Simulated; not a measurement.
# Zr3Se4: the cost of one run

Computed with an electronic-structure code (DFT PBE, scalar-relativistic, plane waves, PAW, unless a step's input says otherwise).

### 1 The structure to begin with

The structure is orthorhombic, space group Cmmm (No. 65). The conventional cell has a = 7.887 Å, b = 10.711 Å, c = 3.765 Å, α = 90.00°, β = 90.00°, γ = 90.00°. Zr (site symmetry 2/m) has 6 Se at 2.68 to 2.73 Å as nearest neighbours. Zr (site symmetry mmm) is surrounded by 6 Se at 2.77 to 2.83 Å. Se (site symmetry m2m) has 5 Zr at 2.73 to 2.83 Å as nearest neighbours. Around Se (site symmetry 2mm) lie 4 Zr at 2.68 to 2.77 Å.

Coordinates:

```cif
data_structure
_symmetry_space_group_name_H-M 'P 1'
_symmetry_Int_Tables_number 1
_cell_length_a 6.6506
_cell_length_b 6.6506
_cell_length_c 3.7651
_cell_angle_alpha 90.000
_cell_angle_beta 90.000
_cell_angle_gamma 107.267
_cell_volume 159.03
loop_
_atom_site_label
_atom_site_type_symbol
_atom_site_fract_x
_atom_site_fract_y
_atom_site_fract_z
_atom_site_occupancy
Zr1 Zr 0.00000 0.50000 0.00000 1
Zr2 Zr 0.00000 0.00000 0.50000 1
Zr3 Zr 0.50000 0.00000 0.00000 1
Se1 Se 0.73585 0.26415 0.50000 1
Se2 Se 0.74248 0.74248 0.00000 1
Se3 Se 0.26415 0.73585 0.50000 1
Se4 Se 0.25752 0.25752 0.00000 1
```

The structure comes from the Materials Project (structure only).

### 2 Self-consistent density

input.yaml reads:

```yaml
crystal:
  lattice:
    - [3.943497, -5.35534, 0.0]
    - [3.943497, 5.35534, 0.0]
    - [0.0, 0.0, 3.76506]
  atoms:
    - { symbol: Zr, position: [0.0, 0.5, 0.0] }
    - { symbol: Zr, position: [0.0, 0.0, 0.5] }
    - { symbol: Zr, position: [0.5, 0.0, 0.0] }
    - { symbol: Se, position: [0.735851, 0.264149, 0.5] }
    - { symbol: Se, position: [0.742479, 0.742479, 0.0] }
    - { symbol: Se, position: [0.264149, 0.735851, 0.5] }
    - { symbol: Se, position: [0.257521, 0.257521, 0.0] }
basis:
  ecutwfc: 500
  fft_grid_basis: typed
kpoints:
  mp_grid: { grid: [4, 4, 8] }
hamiltonian:
  xc: pbe
  pseudopotentials: { kind: paw }
scf:
  occupations: { method: gaussian, width: 0.05 }
output:
  forces: true
  stress: true
  eigenvalues: true
  bader: true
  write_density: true
  volumetric_format: npy
  elf: true
```

Run with:

```bash
dft run input.yaml --threads 2 --pin off --max-ram 4096MiB --backend cpu --events-out ev --progress --plain --runs-dir out
```

Q: Estimate wall time and peak memory on 2 threads of Arm Neoverse V1, shared host.

About 43 s, with a peak of 0.66 GiB.
